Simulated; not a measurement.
# Si2C: the cell at several levels of theory, part 2 of 2

The system is Si2C as one 6-atom ordering (P-3m1) on the diamond lattice, a generated structure that needn't be the ground state.

Plane waves. Earlier steps stand in the parts before.

### 3 r2SCAN: cell and atoms

It starts from the cell of step 2.

input.yaml reads:

```yaml
crystal:
  lattice:
    - [3.5415572485, 0.0, 0.0]
    - [-1.7707786243, 3.0670785462, 0.0]
    - [0.0, 0.0, 8.5157166114]
  atoms:
    - { symbol: C, position: [0.6666666667, 0.3333333333, 0.5271615022] }
    - { symbol: Si, position: [0.3333333333, 0.6666666667, 0.2527758685] }
    - { symbol: Si, position: [0.0, 0.0, 0.8632822037] }
    - { symbol: C, position: [0.3333333333, 0.6666666667, 0.4728384978] }
    - { symbol: Si, position: [0.0, 0.0, 0.1367177963] }
    - { symbol: Si, position: [0.6666666667, 0.3333333333, 0.7472241315] }
kpoints:
  mp_grid: { grid: [12, 12, 4] }
hamiltonian:
  xc: r2scan
scf:
  occupations: { method: fermi_dirac, width: 0.02 }
relax:
  f_tol: 0.005
  cell: {}
```

Command:

```
$ dft run input.yaml --threads 4 --pin off --max-ram 6451MiB --backend cpu --events-out ev --progress --plain --runs-dir out
```

The program printed:

```text
Warning: RAYON_NUM_THREADS=4 ignored (pool sized by the plan → 4); use --threads N
Engine: dft, x86_64-unknown-linux-gnu
Pseudopotentials: kind: paw
Pseudopotential: C, paw, valence charge 4, recommended cutoff 500 eV (meta_gga), C.paw
Pseudopotential: Si, paw, valence charge 4, recommended cutoff 500 eV (meta_gga), Si.paw
Functional definition: r2SCAN
  parameter k0 = 0.174
  parameter k1 = 0.065
  parameter a1 = 4.9479
  exchange = r2scan_x(k0 = k0, k1 = k1, a1 = a1)
  correlation = r2scan_c
Crystal: 6 atoms, lattice volume = 92.500 Å³
Basis set: ecut = 500 eV, 2347 PW (Γ), exchange–correlation on 108×108×256 points (64 copies of the dense FFT grid, shifted against one another)
Bands: 18, of which v1, the nominal top of the filled ones, is band 12 counted from 1 (11 counted from 0)
Symmetry: 12 space group operations
Space group: P-3m1 (ITA 164), of the structure as read, at distance tolerance 4.5e-5 Å
k-points: 69 of 576
Non-local potential: C, projectors of the file, l = 0: 2, l = 1: 2, l = 2: 1
Non-local potential: Si, projectors of the file, l = 0: 2, l = 1: 2, l = 2: 2
PAW form: soft (Blöchl's): semilocal exchange-correlation on the pseudo side does not see the compensation charge
PAW frozen core: C, regenerated for the run's functional (the file was generated under x = pbe(κ = 0.804, μ = 0.2195149727645171), c = pbe(β = 0.06672455060314922))
PAW frozen core: Si, regenerated for the run's functional (the file was generated under x = pbe(κ = 0.804, μ = 0.2195149727645171), c = pbe(β = 0.06672455060314922))
PAW one-centre angular grid: C, 302 points (default); XC on 239 of its mesh's 2573 points in the sphere
PAW one-centre angular grid: Si, 302 points (default); XC on 160 Gauss nodes
Initial density: superposition of atomic densities (neutral atoms: chi_scale 0, normalization atom), corrected by the library's trained network
Initial wavefunctions: pseudopotential atomic-orbital guess
Functional: x = r2scan, c = r2scan; τ floored in thin density (d = 2e-4 eV/Å³)
SCF iter   1: F=—  HF=-3052.850012 eV  |F-HF|=—  |Δ(HF+E_count)|=         —  Δρ=7.10e-3  dr2=5.34e-2  dr2_τ=8.16e-2  ethr=1.77e-3  ⟨swp⟩=6.9  Hψ=8006  notcnv=0
preconditioner: auto → Resta (q_TF=auto, 2.179 Å⁻¹)  ε∞=5.3  [insulator: Δε(μ)=0.057 eV  Ē_g=9.070 eV  σ=0.020 eV  W_gap=0.57  n_scr=22 (ndim 8)  ℏωp=18.9 eV  f_vac=0.000  D(μ)=0.67/eV (n_scr^D=2)  ε∞_Penn≈5.3]
SCF iter   2: F=—  HF=-3052.903338 eV  |F-HF|=—  |Δ(HF+E_count)|=   5.33e-2  Δρ=3.72e-3  dr2=1.32e-2  dr2_τ=5.16e-4  ethr=2.22e-4  ⟨swp⟩=3.0  Hψ=2944  notcnv=0  defer=86
preconditioner: auto → Kerker (q_TF=auto, 2.179 Å⁻¹)  [metal: Δε(μ)=0.045 eV  Ē_g=9.045 eV  σ=0.020 eV  W_gap=0.47  n_scr=22 (ndim 8)  ℏωp=18.9 eV  f_vac=0.000  D(μ)=1.07/eV (n_scr^D=2)]
SCF iter   3: F=—  HF=-3052.902397 eV  |F-HF|=—  |Δ(HF+E_count)|=   9.40e-4  Δρ=1.78e-3  dr2=4.26e-3  dr2_τ=2.40e-5  ethr=5.49e-5  ⟨swp⟩=1.1  Hψ=1165  notcnv=0  defer=86
SCF iter   4: F=—  HF=-3052.902098 eV  |F-HF|=—  |Δ(HF+E_count)|=   3.00e-4  Δρ=2.74e-4  dr2=2.66e-4  dr2_τ=1.09e-6  ethr=1.78e-5  ⟨swp⟩=2.6  Hψ=1887  notcnv=0  defer=86
SCF iter   5: F=—  HF=-3052.902113 eV  |F-HF|=—  |Δ(HF+E_count)|=   1.53e-5  Δρ=6.73e-5  dr2=2.54e-5  dr2_τ=1.75e-7  ethr=1.11e-6  ⟨swp⟩=1.9  Hψ=1663  notcnv=0  defer=86
SCF iter   6: F=—  HF=-3052.902113 eV  |F-HF|=—  |Δ(HF+E_count)|=   5.77e-7  Δρ=1.90e-5  dr2=8.46e-7  dr2_τ=6.51e-9  ethr=1.06e-7  ⟨swp⟩=2.1  Hψ=1645  notcnv=0  defer=86
SCF iter   7: F=-3052.902113 eV  HF=-3052.902113 eV  |F-HF|=3.82e-11  |Δ(HF+E_count)|=   1.13e-7  Δρ=3.59e-6  dr2=2.29e-8  dr2_τ=3.56e-10  ethr=4.17e-10  ⟨swp⟩=5.0  Hψ=4245  notcnv=0
SCF 1 converged in 7 iterations: F = -3052.902113 eV  dr2 = 2.29e-8
relax step   1: F+E_penalty+E_count = -3052.90211349 eV  Δ(F+E_penalty+E_count) = +0.000e0 eV  max|allowed force component| = 2.055e-1 eV/Å  Δτ_max = 0.0000 Å  P = -1.459 GPa  Ω = 92.500 Å³  (7 SCF iters, dr2 threshold 1.00e-7 eV, accepted)
Crystal: 6 atoms, lattice volume = 92.030 Å³
Basis set: ecut = 500 eV, 2323 PW (Γ), exchange–correlation on 108×108×256 points (64 copies of the dense FFT grid, shifted against one another)
Initial density: handed on by an earlier stage of this run
Initial wavefunctions: those handed on with the density
iter 1 solved again at ethr=2.66e-5 eV; its pass at ethr=3.10e-3 eV (dr2=6.39e-3 eV) is discarded
SCF iter   1: F=—  HF=-3052.909430 eV  |F-HF|=—  |Δ(HF+E_count)|=         —  Δρ=1.76e-3  dr2=6.19e-3  dr2_τ=1.18e-3  ethr=2.66e-5  ⟨swp⟩=2.5  Hψ=7795  notcnv=0
preconditioner: auto → Resta (q_TF=auto, 2.181 Å⁻¹)  ε∞=5.4  [insulator: Δε(μ)=0.067 eV  Ē_g=9.070 eV  σ=0.020 eV  W_gap=0.67  n_scr=22 (ndim 8)  ℏωp=19.0 eV  f_vac=0.000  D(μ)=0.51/eV (n_scr^D=2)  ε∞_Penn≈5.4]
SCF iter   2: F=—  HF=-3052.909186 eV  |F-HF|=—  |Δ(HF+E_count)|=   2.44e-4  Δρ=7.53e-4  dr2=3.55e-4  dr2_τ=3.58e-5  ethr=2.58e-5  ⟨swp⟩=2.5  Hψ=1881  notcnv=0
SCF iter   3: F=—  HF=-3052.909188 eV  |F-HF|=—  |Δ(HF+E_count)|=   2.41e-6  Δρ=4.09e-4  dr2=1.12e-4  dr2_τ=1.03e-6  ethr=1.48e-6  ⟨swp⟩=1.2  Hψ=1287  notcnv=0
SCF iter   4: F=—  HF=-3052.909195 eV  |F-HF|=—  |Δ(HF+E_count)|=   6.38e-6  Δρ=4.45e-5  dr2=2.70e-6  dr2_τ=1.18e-7  ethr=4.66e-7  ⟨swp⟩=2.2  Hψ=2078  notcnv=0
SCF iter   5: F=-3052.909195 eV  HF=-3052.909195 eV  |F-HF|=1.27e-8  |Δ(HF+E_count)|=   8.72e-8  Δρ=1.37e-5  dr2=1.93e-7  dr2_τ=7.52e-9  ethr=2.50e-9  ⟨swp⟩=4.9  Hψ=4203  notcnv=0
SCF 2 converged in 5 iterations: F = -3052.909195 eV  dr2 = 1.93e-7
relax step   2: F+E_penalty+E_count = -3052.90919492 eV  Δ(F+E_penalty+E_count) = -7.081e-3 eV  max|allowed force component| = 4.937e-2 eV/Å  Δτ_max = 0.0134 Å  P = -0.468 GPa  Ω = 92.030 Å³  energy of the carried Pulay correction = +2.792e-5 eV  (5 SCF iters, dr2 threshold 6.00e-7 eV, accepted)
Crystal: 6 atoms, lattice volume = 91.659 Å³
Basis set: ecut = 500 eV, 2311 PW (Γ), exchange–correlation on 108×108×256 points (64 copies of the dense FFT grid, shifted against one another)
iter 1 solved again at ethr=2.10e-6 eV; its pass at ethr=3.10e-3 eV (dr2=5.04e-4 eV) is discarded
SCF iter   1: F=—  HF=-3052.909278 eV  |F-HF|=—  |Δ(HF+E_count)|=         —  Δρ=9.09e-4  dr2=5.36e-4  dr2_τ=3.25e-4  ethr=2.10e-6  ⟨swp⟩=2.2  Hψ=7606  notcnv=0
automatic band count: iteration 1 solves 15 bands in place of 18: the levels show a gap, and the empty bands left out lie too high to hold charge; the band table lists the bands solved (type scf.n_extra_bands for more)
preconditioner: auto → Kerker (q_TF=auto, 2.182 Å⁻¹)  [metal: Δε(μ)=0.037 eV  Ē_g=8.064 eV  σ=0.020 eV  W_gap=0.42  n_scr=22 (ndim 8)  ℏωp=19.0 eV  f_vac=0.000  D(μ)=0.83/eV (n_scr^D=2)]
SCF iter   2: F=—  HF=-3052.909488 eV  |F-HF|=—  |Δ(HF+E_count)|=   2.10e-4  Δρ=5.37e-4  dr2=2.07e-4  dr2_τ=1.44e-6  ethr=2.10e-6  ⟨swp⟩=9.0  Hψ=6351  notcnv=0  defer=84
automatic band count: iteration 2 solves 18 bands in place of 15: the levels no longer show a gap clear of their residuals, so the SCF keeps every band
SCF iter   3: F=—  HF=-3052.909458 eV  |F-HF|=—  |Δ(HF+E_count)|=   3.03e-5  Δρ=7.36e-5  dr2=1.64e-5  dr2_τ=1.83e-7  ethr=8.62e-7  ⟨swp⟩=2.6  Hψ=2656  notcnv=0  defer=84
SCF iter   4: F=—  HF=-3052.909457 eV  |F-HF|=—  |Δ(HF+E_count)|=   2.24e-7  Δρ=3.70e-5  dr2=2.11e-6  dr2_τ=1.48e-7  ethr=6.84e-8  ⟨swp⟩=1.1  Hψ=1225  notcnv=0  defer=84
SCF iter   5: F=-3052.909457 eV  HF=-3052.909457 eV  |F-HF|=1.09e-7  |Δ(HF+E_count)|=   4.01e-8  Δρ=1.01e-5  dr2=2.82e-7  dr2_τ=5.04e-9  ethr=2.50e-9  ⟨swp⟩=4.7  Hψ=4088  notcnv=0
SCF 3 converged in 5 iterations: F = -3052.909457 eV  dr2 = 2.82e-7
relax step   3: F+E_penalty+E_count = -3052.90945721 eV  Δ(F+E_penalty+E_count) = -2.623e-4 eV  max|allowed force component| = 8.444e-2 eV/Å  Δτ_max = 0.0054 Å  P = +0.077 GPa  Ω = 91.659 Å³  energy of the carried Pulay correction = +5.011e-5 eV  (5 SCF iters, dr2 threshold 6.00e-7 eV, accepted)
Crystal: 6 atoms, lattice volume = 91.721 Å³
iter 1 solved again at ethr=3.43e-7 eV; its pass at ethr=3.10e-3 eV (dr2=8.24e-5 eV) is discarded
SCF iter   1: F=—  HF=-3052.909903 eV  |F-HF|=—  |Δ(HF+E_count)|=         —  Δρ=4.37e-4  dr2=9.20e-5  dr2_τ=1.42e-4  ethr=3.43e-7  ⟨swp⟩=2.7  Hψ=8174  notcnv=0
preconditioner: auto → Resta (q_TF=auto, 2.182 Å⁻¹)  ε∞=5.4  [insulator: Δε(μ)=0.045 eV  Ē_g=9.083 eV  σ=0.020 eV  W_gap=0.50  n_scr=22 (ndim 8)  ℏωp=19.0 eV  f_vac=0.000  D(μ)=0.74/eV (n_scr^D=2)  ε∞_Penn≈5.4]
SCF iter   2: F=—  HF=-3052.909938 eV  |F-HF|=—  |Δ(HF+E_count)|=   3.53e-5  Δρ=2.37e-4  dr2=2.46e-5  dr2_τ=3.63e-7  ethr=3.43e-7  ⟨swp⟩=2.7  Hψ=2068  notcnv=0
preconditioner: auto → Kerker (q_TF=auto, 2.182 Å⁻¹)  [metal: Δε(μ)=0.043 eV  Ē_g=9.083 eV  σ=0.020 eV  W_gap=0.48  n_scr=22 (ndim 8)  ℏωp=19.0 eV  f_vac=0.000  D(μ)=0.76/eV (n_scr^D=2)]
SCF iter   3: F=—  HF=-3052.909941 eV  |F-HF|=—  |Δ(HF+E_count)|=   2.97e-6  Δρ=4.80e-5  dr2=2.89e-6  dr2_τ=6.76e-8  ethr=1.03e-7  ⟨swp⟩=2.0  Hψ=1987  notcnv=0
SCF iter   4: F=-3052.909941 eV  HF=-3052.909941 eV  |F-HF|=1.75e-7  |Δ(HF+E_count)|=   6.30e-8  Δρ=9.15e-6  dr2=3.29e-7  dr2_τ=2.09e-9  ethr=1.86e-9  ⟨swp⟩=3.4  Hψ=4543  notcnv=0
SCF 4 converged in 4 iterations: F = -3052.909941 eV  dr2 = 3.29e-7
relax step   4: F+E_penalty+E_count = -3052.90994071 eV  Δ(F+E_penalty+E_count) = -4.835e-4 eV  max|allowed force component| = 1.106e-2 eV/Å  Δτ_max = 0.0038 Å  P = -0.017 GPa  Ω = 91.721 Å³  energy of the carried Pulay correction = +4.635e-5 eV  (4 SCF iters, dr2 threshold 4.46e-7 eV, accepted)
Crystal: 6 atoms, lattice volume = 91.707 Å³
iter 1 solved again at ethr=9.79e-9 eV; its pass at ethr=3.10e-3 eV (dr2=2.35e-6 eV) is discarded
SCF iter   1: F=—  HF=-3052.909949 eV  |F-HF|=—  |Δ(HF+E_count)|=         —  Δρ=4.50e-5  dr2=2.21e-6  dr2_τ=2.95e-7  ethr=9.79e-9  ⟨swp⟩=2.4  Hψ=7757  notcnv=0
preconditioner: auto → Kerker (q_TF=auto, 2.182 Å⁻¹)  [metal: Δε(μ)=0.041 eV  Ē_g=9.083 eV  σ=0.020 eV  W_gap=0.46  n_scr=22 (ndim 8)  ℏωp=19.0 eV  f_vac=0.000  D(μ)=0.77/eV (n_scr^D=2)]
SCF iter   2: F=—  HF=-3052.909950 eV  |F-HF|=—  |Δ(HF+E_count)|=   4.89e-7  Δρ=2.53e-5  dr2=6.54e-7  dr2_τ=4.74e-9  ethr=9.19e-9  ⟨swp⟩=1.1  Hψ=1279  notcnv=0
SCF iter   3: F=—  HF=-3052.909950 eV  |F-HF|=—  |Δ(HF+E_count)|=   1.14e-8  Δρ=4.40e-6  dr2=2.16e-8  dr2_τ=7.28e-10  ethr=2.73e-9  ⟨swp⟩=2.5  Hψ=2057  notcnv=0
SCF iter   4: F=-3052.909950 eV  HF=-3052.909950 eV  |F-HF|=6.34e-10  |Δ(HF+E_count)|=   6.47e-9  Δρ=1.12e-6  dr2=1.38e-9  dr2_τ=1.17e-11  ethr=3.19e-11  ⟨swp⟩=4.3  Hψ=4031  notcnv=0
SCF 5 converged in 4 iterations: F = -3052.909950 eV  dr2 = 1.38e-9
relax step   5: F+E_penalty+E_count = -3052.90994975 eV  Δ(F+E_penalty+E_count) = -9.048e-6 eV  max|allowed force component| = 2.138e-3 eV/Å  Δτ_max = 0.0005 Å  P = -0.011 GPa  Ω = 91.707 Å³  energy of the carried Pulay correction = +4.720e-5 eV  (4 SCF iters, dr2 threshold 7.64e-9 eV, accepted)
Initial wavefunctions: pseudopotential atomic-orbital guess (no wavefunctions were taken with the density)
iter 1 solved again at ethr=3.44e-7 eV; its pass at ethr=3.10e-3 eV (dr2=8.25e-5 eV) is discarded
SCF iter   1: F=—  HF=-3052.909901 eV  |F-HF|=—  |Δ(HF+E_count)|=         —  Δρ=5.12e-6  dr2=3.34e-9  dr2_τ=4.08e-9  ethr=3.44e-7  ⟨swp⟩=3.0  Hψ=11475  notcnv=0
eigensolver tolerance schedule: the retry pair's looser diagonalisation over-reported the residual by 24681.98 of it (diagonalisation noise at an unbounded share of the residual, at the tolerance the schedule requests for it); recorded, not acted on — ethr = c·dr2/N_el stays at c = 1.0e-1
SCF iter   2: F=—  HF=-3052.909901 eV  |F-HF|=—  |Δ(HF+E_count)|=   5.99e-7  Δρ=2.78e-6  dr2=1.24e-9  dr2_τ=3.97e-10  ethr=1.39e-11  ⟨swp⟩=3.2  Hψ=2738  notcnv=0
SCF iter   3: F=—  HF=-3052.909901 eV  |F-HF|=—  |Δ(HF+E_count)|=   8.51e-9  Δρ=2.92e-7  dr2=1.07e-10  dr2_τ=4.16e-12  ethr=5.15e-12  ⟨swp⟩=2.0  Hψ=2067  notcnv=0
SCF iter   4: F=-3052.909901 eV  HF=-3052.909901 eV  |F-HF|=1.23e-11  |Δ(HF+E_count)|=  3.27e-11  Δρ=1.68e-7  dr2=2.56e-11  dr2_τ=9.48e-13  ethr=1.00e-12  ⟨swp⟩=4.0  Hψ=3985  notcnv=0
SCF 6 converged in 4 iterations: F = -3052.909901 eV  dr2 = 2.56e-11
relax step   6: F+E_penalty+E_count = -3052.90990056 eV  Δ(F+E_penalty+E_count) = +4.919e-5 eV  max|allowed force component| = 2.137e-3 eV/Å  Δτ_max = 0.0000 Å  P = -0.010 GPa  Ω = 91.707 Å³  stress off target by 1.42e-2 GPa  SCF on the basis re-selected at this cell (its energy is not comparable with the rows above)  (4 SCF iters)
basis re-selected at this cell: Δ(F+E_penalty+E_count) = +4.919e-5 eV, ΔP = +0.000 GPa vs the last step (what re-selecting the basis moved, of the pressure what is left beyond the Pulay correction that the steps carried, after the strain that the cell walked since its last selection, with what the two solves' SCF thresholds leave and, on support functions, any second-order correction that the steps lacked; it is no measure of the basis error at this ecutwfc). This SCF's stress stands 1.42e-2 GPa from its target on what of the cell is left free (relax.cell.stress_tol is 5.00e-2 GPa) and its largest allowed force component is 2.14e-3 eV/Å (relax.f_tol is 5.00e-3 eV/Å): within both
SCF converged after 4 iterations
Free energy (F): -3052.909901 eV
Harris-Foulkes:  -3052.909901 eV  (|F-HF|=1.23e-11)
Internal energy: -3052.908839 eV  (E = F + TS)
E sigma→0 (E₀):  -3052.909370 eV
Entropy (-TS):   -0.001062 eV (-0.177 meV/atom)
Fermi energy:    7.043755 eV
--- Per-component energies (eV) ---
  E_band       = 20.378934
  E_kinetic    = 325.818941
  E_local      = -334.707934  (includes V_loc(G=0)·N_el)
  E_nonlocal   = 155.636192
  E_hartree    = 102.205430
  E_xc         = -297.446558
  E_vxc        = -325.009854  (∫ρ·V_xc dr)
  E_paw        = -2277.754892  (= ΣΔE_a)
  E_vpaw       = -20.517244  (= ΣTr[D̂ρ^β])
  E_aug_tail   = 0.000022  (compensation charges beyond the density's cutoff)
  E_vtau       = 14.747973  (kinetic-family band-sum trace: ∫τ·v_τ [+ j·A + Jᵃ·Aᵃ] dr)
  E_ewald      = -726.304760
  E_core_change = -0.355279  (= ΣΔE_core)
  E_smearing   = -0.001062  (= −TS)
  E_closure    = 0.000000  (closes the sum)
  Σ components = -3052.909901   (vs F -3052.909901, Δ=0.00e0)
--- Forces (eV/Å), atoms counted from 1 ---
  atom   1  C     -0.00000000    -0.00000000     0.00074696
  atom   2  Si    -0.00000000    -0.00000000     0.00213719
  atom   3  Si    -0.00000000    -0.00000000     0.00159284
  atom   4  C      0.00000000     0.00000000    -0.00074696
  atom   5  Si     0.00000000     0.00000000    -0.00159284
  atom   6  Si     0.00000000     0.00000000    -0.00213719
  max |Σ_I F_I| component: 7.40e-17 eV/Å
--- Stress (GPa, compression-positive) ---
       -0.008212      -0.000000       0.000000
       -0.000000      -0.008212       0.000000
        0.000000       0.000000      -0.014250
  P = ⅓ Tr σ = -0.0102 GPa (-0.102 kbar)
--- Relaxed structure (5 steps of the walk, 5 accepted, 1 SCFs on fresh bases) ---
  F+E_penalty+E_count = -3052.90990056 eV   max|allowed force component| = 2.137e-3 eV/Å   (the final SCF, on the basis selected at the relaxed cell)
  cell:  # Å, volume = 91.7072 Å³
    - [3.537715405493324, 2.8836205576696333e-11, -5.7311031758062925e-33]
    - [-1.768857702771635, 3.063751412502367, -1.3140534157817487e-33]
    - [-1.3780505887872317e-32, -1.1604636537155634e-32, 8.46110007008699]
  atoms:
    - { symbol: C, position: [0.6666666666666666, 0.3333333333333333, 0.5280988473996712] }
    - { symbol: Si, position: [0.3333333333333333, 0.6666666666666665, 0.25146993672123663] }
    - { symbol: Si, position: [-1.3590324319862854e-33, -1.5035585774139506e-33, 0.8629178220114156] }
    - { symbol: C, position: [0.3333333333333333, 0.6666666666666665, 0.4719011526003286] }
    - { symbol: Si, position: [1.411293344681573e-33, 1.4268108078000291e-33, 0.1370821779885842] }
    - { symbol: Si, position: [0.6666666666666666, 0.3333333333333333, 0.7485300632787629] }
```

Run time: 7.4 s. Hardware: 4 threads of AMD EPYC 9R45 (Zen 5), shared host; peak memory 0.71 GiB.

The path of the relaxation:

```csv
step,energy change (meV/atom),largest force (eV/Å),pressure (GPa),volume (Å³/atom)
1,0.0,0.2055,-1.46,15.417
2,-1.2,0.0494,-0.47,15.338
3,-1.2,0.0844,0.08,15.276
4,-1.3,0.0111,-0.02,15.287
5,-1.3,0.0021,-0.01,15.285
6,-1.3,0.0021,-0.01,15.285
```

The table lists every geometry solved, with passes on a fresh basis, whose energies don't compare exactly with the rows above.

```
                       before   after   change
                a (Å)   3.542   3.538  -0.11 %
                c (Å)   8.516   8.461  -0.64 %
     volume (Å³/atom)  15.417  15.285  -0.86 %
shortest distance (Å)   1.874   1.865  -0.47 %
          space group   P-3m1   P-3m1     same
```

### 4 The cells side by side

The summary covers parts 1 to 2.

| level | a (Å) | c (Å) | volume (Å³/atom) | space group | SCF geometries |
| --- | --- | --- | --- | --- | --- |
| PBE | 3.542 | 8.516 | 15.417 | P-3m1 | 12 |
| r2SCAN | 3.538 | 8.461 | 15.285 | P-3m1 | 6 |

In words: The first relaxation changed the volume by +27.7 % from the start. The volume runs from r2SCAN (least) to PBE (most), a spread of 0.9 %, or 0.3 % in length if all axes shared it alike.

